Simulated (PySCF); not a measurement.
# C5H9FO3: a tour of settings, part 2 of 2

PySCF 2.14.0. Atoms count from 0. Earlier steps stand in the parts before.

### Step 5. Shielding tensors: PBE0/LANL2DZ

What the job is given:

```
{"job": {"kind": "nmr", "xc": "PBE0", "basis": "LANL2DZ", "pop": false, "scf": {"aux": "cc-pvdz-ri", "max_cycle": 81}}, "charge": 0, "multiplicity": 1}
C      2.472299     0.657276    -0.223898
C      2.382076     0.534651    -0.225997
C      0.095286    -0.185544    -0.270409
F     -0.154711     0.576817    -1.425119
O     -0.222263     0.599697     0.814213
C     -1.607763     0.843434     0.920914
O     -2.339369    -0.344877     0.915481
C     -2.054364    -1.059030    -0.248831
O     -0.673331    -1.325761    -0.366499
H      3.513577     0.346978    -0.222901
H      2.289258     1.273054    -1.100580
H      2.275115     1.250191     0.664746
H      1.752686    -1.178511    -1.130186
H      1.720037    -1.181605     0.643139
H     -1.763898     1.329986     1.884102
H     -1.931374     1.498601     0.091656
H     -2.552792    -2.026167    -0.181208
H     -2.397222    -0.499248    -1.138052
```

With the program's defaults for keys left out, this is: GIAO PBE0/LANL2DZ NMR shielding, non-relativistic, gas phase.

Log:

```text
final grid: 149616 points
cycle   1  E = -455.1211402573  dE =  2.486e+01  |g| = 1.323e+00  |ddm| = 5.187e+01
cycle   2  E = -453.0750795117  dE =  2.046e+00  |g| = 2.617e+00  |ddm| = 2.198e+01
cycle   3  E = -455.5040514582  dE = -2.429e+00  |g| = 6.170e-01  |ddm| = 2.308e+01
cycle   4  E = -454.6535614204  dE =  8.505e-01  |g| = 1.199e+00  |ddm| = 7.735e+00
cycle   5  E = -455.5994483934  dE = -9.459e-01  |g| = 3.972e-01  |ddm| = 8.289e+00
cycle   6  E = -455.6907246084  dE = -9.128e-02  |g| = 1.341e-01  |ddm| = 1.722e+00
cycle   7  E = -455.6964820448  dE = -5.757e-03  |g| = 9.994e-02  |ddm| = 1.077e+00
cycle   8  E = -455.6933145366  dE =  3.168e-03  |g| = 1.149e-01  |ddm| = 6.641e-01
cycle   9  E = -455.6897183602  dE =  3.596e-03  |g| = 1.450e-01  |ddm| = 7.858e-01
cycle  10  E = -455.6908782892  dE = -1.160e-03  |g| = 1.369e-01  |ddm| = 4.842e-02
cycle  11  E = -455.6979550572  dE = -7.077e-03  |g| = 6.892e-02  |ddm| = 7.299e-01
cycle  12  E = -455.7000647810  dE = -2.110e-03  |g| = 2.063e-02  |ddm| = 2.404e-01
cycle  13  E = -455.7002325901  dE = -1.678e-04  |g| = 1.322e-02  |ddm| = 1.558e-01
cycle  14  E = -455.7002992313  dE = -6.664e-05  |g| = 4.096e-03  |ddm| = 1.462e-01
cycle  15  E = -455.7003068608  dE = -7.630e-06  |g| = 2.248e-03  |ddm| = 7.598e-02
cycle  16  E = -455.7003094436  dE = -2.583e-06  |g| = 1.146e-03  |ddm| = 3.435e-02
cycle  17  E = -455.7003108867  dE = -1.443e-06  |g| = 3.364e-04  |ddm| = 2.123e-02
cycle  18  E = -455.7003115870  dE = -7.003e-07  |g| = 1.921e-04  |ddm| = 1.341e-02
cycle  19  E = -455.7003118925  dE = -3.054e-07  |g| = 1.539e-04  |ddm| = 7.908e-03
cycle  20  E = -455.7003120259  dE = -1.334e-07  |g| = 1.498e-04  |ddm| = 5.730e-03
cycle  21  E = -455.7003121726  dE = -1.467e-07  |g| = 8.390e-05  |ddm| = 1.104e-02
cycle  22  E = -455.7003121679  dE =  4.759e-09  |g| = 9.966e-05  |ddm| = 1.393e-03
cycle  23  E = -455.7003121762  dE = -8.291e-09  |g| = 5.761e-05  |ddm| = 3.168e-03
cycle  24  E = -455.7003121780  dE = -1.810e-09  |g| = 1.585e-05  |ddm| = 8.926e-04
cycle  25  E = -455.7003121781  dE = -1.658e-10  |g| = 4.922e-06  |ddm| = 2.769e-04
converged SCF energy = -455.7003121781

GIAO shielding tensors (ppm)
atom      isotropic    diamagn.    paramagn.     s11        s22        s33       span
  0 C      269.633     398.877    -129.244    -34.511     20.419    822.990    857.501
  1 C      382.382     405.416     -23.034   -183.225     -2.343   1332.714   1515.938
  2 C       83.955     245.533    -161.578    -26.561     30.080    248.345    274.905
  3 F       46.422     472.356    -425.934   -400.518     34.926    504.856    905.374
  4 O       88.030     385.428    -297.397   -183.790     76.746    371.135    554.925
  5 C      101.815     246.566    -144.751     84.608     95.307    125.530     40.922
  6 O      213.444     387.567    -174.123    101.783    187.624    350.923    249.140
  7 C       98.041     247.656    -149.615     62.430    100.751    130.941     68.512
  8 O      211.143     388.393    -177.250     34.542    137.526    461.363    426.820
  9 H       16.041      48.900     -32.859    -29.769     26.420     51.473     81.242
 10 H       23.558      23.404       0.154      8.302     22.318     40.053     31.751
 11 H       23.172      18.085       5.087      5.793     23.316     40.407     34.614
 12 H        6.400      17.759     -11.359    -28.512     12.348     35.365     63.877
 13 H        5.730      17.032     -11.302    -30.159     12.072     35.277     65.436
 14 H       27.220      28.002      -0.781     23.098     26.685     31.879      8.781
 15 H       27.693      26.902       0.792     22.133     27.719     33.227     11.094
 16 H       27.662      28.730      -1.068     23.620     26.786     32.580      8.961
 17 H       27.468      27.504      -0.036     24.092     26.307     32.007      7.915
```

Run time: 18 s. Hardware: 1 thread of Arm Neoverse V1, shared host; peak memory 0.56 GiB.

It converged, yet the result is unsound: one atom of the first bond was moved so that the bond is 0.1 times as long; the fitting basis cc-pvdz-ri is not made for Coulomb and exchange fitting here. Its HOMO lies at -6.15 eV, against -8.43 eV in step 2 (PBE0/pcSseg-1), a different level, so the two don't compare directly.

### Step 6. Shielding tensors: mPW1PW91/ANO-RCC-VDZP

The job, as its differences from that of step 5:

```diff
@@ -1,4 +1,4 @@
-{"job": {"kind": "nmr", "xc": "PBE0", "basis": "LANL2DZ", "pop": false, "scf": {"aux": "cc-pvdz-ri", "max_cycle": 81}}, "charge": 0, "multiplicity": 1}
+{"job": {"kind": "nmr", "xc": "mPW1PW91", "basis": "ANO-RCC-VDZP", "pop": false, "scf": {"aux": "def2-universal-jkfit", "level_shift": 0.1}}, "charge": 0, "multiplicity": 1}
 C      2.472299     0.657276    -0.223898
-C      2.382076     0.534651    -0.225997
+C      1.570070    -0.568975    -0.244890
 C      0.095286    -0.185544    -0.270409
```

Level: GIAO mPW1PW91/ANO-RCC-VDZP NMR shielding, non-relativistic, gas phase.

Log:

```text
final grid: 149616 points
cycle   1  E = -521.2774504314  dE =  1.580e+00  |g| = 1.090e+00  |ddm| = 5.842e+00
cycle   2  E = -521.2137256115  dE =  6.372e-02  |g| = 1.291e+00  |ddm| = 1.632e+00
cycle   3  E = -521.4988858580  dE = -2.852e-01  |g| = 1.159e-01  |ddm| = 7.687e-01
cycle   4  E = -521.5014001569  dE = -2.514e-03  |g| = 3.663e-02  |ddm| = 1.124e-01
cycle   5  E = -521.5016514656  dE = -2.513e-04  |g| = 8.656e-03  |ddm| = 3.104e-02
cycle   6  E = -521.5016626392  dE = -1.117e-05  |g| = 3.576e-03  |ddm| = 8.531e-03
cycle   7  E = -521.5016651431  dE = -2.504e-06  |g| = 6.777e-04  |ddm| = 2.748e-03
cycle   8  E = -521.5016652286  dE = -8.556e-08  |g| = 1.258e-04  |ddm| = 6.093e-04
cycle   9  E = -521.5016652317  dE = -3.075e-09  |g| = 5.262e-05  |ddm| = 1.568e-04
cycle  10  E = -521.5016652322  dE = -5.366e-10  |g| = 1.226e-05  |ddm| = 5.172e-05
level shift removed, Fock matrix diagonalised once more
converged SCF energy = -521.5016652322

GIAO shielding tensors (ppm)
atom      isotropic    diamagn.    paramagn.     s11        s22        s33       span
  0 C      182.780     238.826     -56.046    175.442    181.653    191.244     15.802
  1 C      154.052     243.433     -89.381    138.615    147.348    176.193     37.578
  2 C       62.655     244.241    -181.586     49.684     57.985     80.296     30.612
  3 F      297.332     477.701    -180.369    168.749    341.407    381.839    213.090
  4 O      211.117     395.612    -184.494    154.220    198.049    281.083    126.863
  5 C      100.551     239.331    -138.780     79.676     97.382    124.595     44.919
  6 O      247.846     389.443    -141.596    189.518    226.939    327.082    137.564
  7 C      100.652     238.518    -137.866     80.037     97.574    124.345     44.307
  8 O      205.381     393.665    -188.284    149.519    197.316    269.309    119.790
  9 H       30.991      27.197       3.793     26.313     28.210     38.448     12.134
 10 H       30.669      29.872       0.798     25.764     30.027     36.217     10.452
 11 H       30.654      30.271       0.383     25.609     30.335     36.018     10.409
 12 H       29.948      31.010      -1.062     25.582     29.774     34.487      8.905
 13 H       29.977      31.700      -1.723     25.497     29.772     34.661      9.165
 14 H       26.771      29.748      -2.976     22.307     26.216     31.791      9.484
 15 H       26.150      30.579      -4.429     21.869     25.927     30.656      8.786
 16 H       26.806      28.893      -2.088     22.436     26.009     31.973      9.537
 17 H       26.123      30.028      -3.906     21.876     25.824     30.668      8.792
```

It took 46 s on 1 thread of Arm Neoverse V1, shared host; peak memory 0.77 GiB.

This run: δ C2 127.2, C5 89.2, C1 35.8, C0 7.0, H15 5.68, H14 5.02 ppm (means over like atoms).

### Step 7. Comparing the runs: NMR shifts

Shifts (ppm) of some atoms, chosen among heavy atoms and hydrogens apart, means over like atoms, with basis size and wall time:

| run | C2 | C5 | H14 | H9 | F3 | O4 | O6 | functions | time |
| --- | --- | --- | --- | --- | --- | --- | --- | --- | --- |
| PBE0/pcSseg-1 | 125.7 | 90.9 | 5.19 | 1.11 | -126.6 | 130.8 | 92.8 | 198 | 30 s |
| mPW1PW91/ANO-RCC-VDZP | 127.2 | 89.2 | 5.02 | 1.04 | -116.5 | 125.4 | 85.8 | 171 | 46 s |

### Step 8. What came out

What follows sums up all 2 parts.

| quantity | value |
| --- | --- |
| ¹³C shifts against TMS (PBE0/pcSseg-1, means over atoms taken as alike) | 125.7, 90.9, 36.6, 8.2 ppm |
| ¹H shifts against TMS (PBE0/pcSseg-1, means over atoms taken as alike) | 5.71, 5.19, 1.85, 1.11 ppm |
| ¹⁹F shifts against CFCl3 (PBE0/pcSseg-1) | -126.6 ppm |
| ¹⁷O shifts against H2O (PBE0/pcSseg-1, means over atoms taken as alike) | 130.8, 92.8 ppm |
| lowest singlet (PBE0/def2-SVPD) | 8.03 eV (154 nm), f = 0.005 |
| brightest single state of those computed | state 6, 8.91 eV, f = 0.039 |
| lowest triplet | 7.84 eV |
| largest coupling of the table (LC-wPBE/cc-pVDZ) | ¹J(C,F) C2–F3, -254.2 Hz |
| range of the shift of F3 | -126.6 to -116.5 ppm |
| property runs in this session | 5, of which 0 failed and 1 gave unsound results |

In words: Single values in the summary come from the first run of each kind that ended normally (PBE0/pcSseg-1; PBE0/def2-SVPD; LC-wPBE/cc-pVDZ), which need not be the best level. At PBE0/pcSseg-1: The widest tensor belongs to F3: span 215 ppm, with a paramagnetic part of -182 ppm. The lowest singlet, at 8.03 eV, is HOMO→LUMO 0.89, HOMO→LUMO+1 0.08 and is weak; of the 6 states computed, the strongest absorption comes from states 4 to 5 together at 8.80 eV (the last state computed is bright too, and its partners may lie past the list). The lowest triplet lies 0.20 eV below the lowest singlet (triplets in Tamm-Dancoff, singlets in full TDDFT). States above −ε(HOMO) lie where TDDFT describes them poorly and they hang on the basis; the brightest is among them. In the run at LC-wPBE/cc-pVDZ, the largest coupling of the table is C2–F3, -254.2 Hz, of which the Fermi-contact term gives -264.2 Hz. Couplings across rotatable bonds belong to this one conformer; where others are populated, the observed values are averages. In ppm, F3 moves most: its shift spreads over 10.0 ppm, from -126.6 (PBE0/pcSseg-1) to -116.5 (mPW1PW91/ANO-RCC-VDZP). Most of that comes from the computed reference, not from the atom's own shielding. Couplings from bases without tight functions are rough.
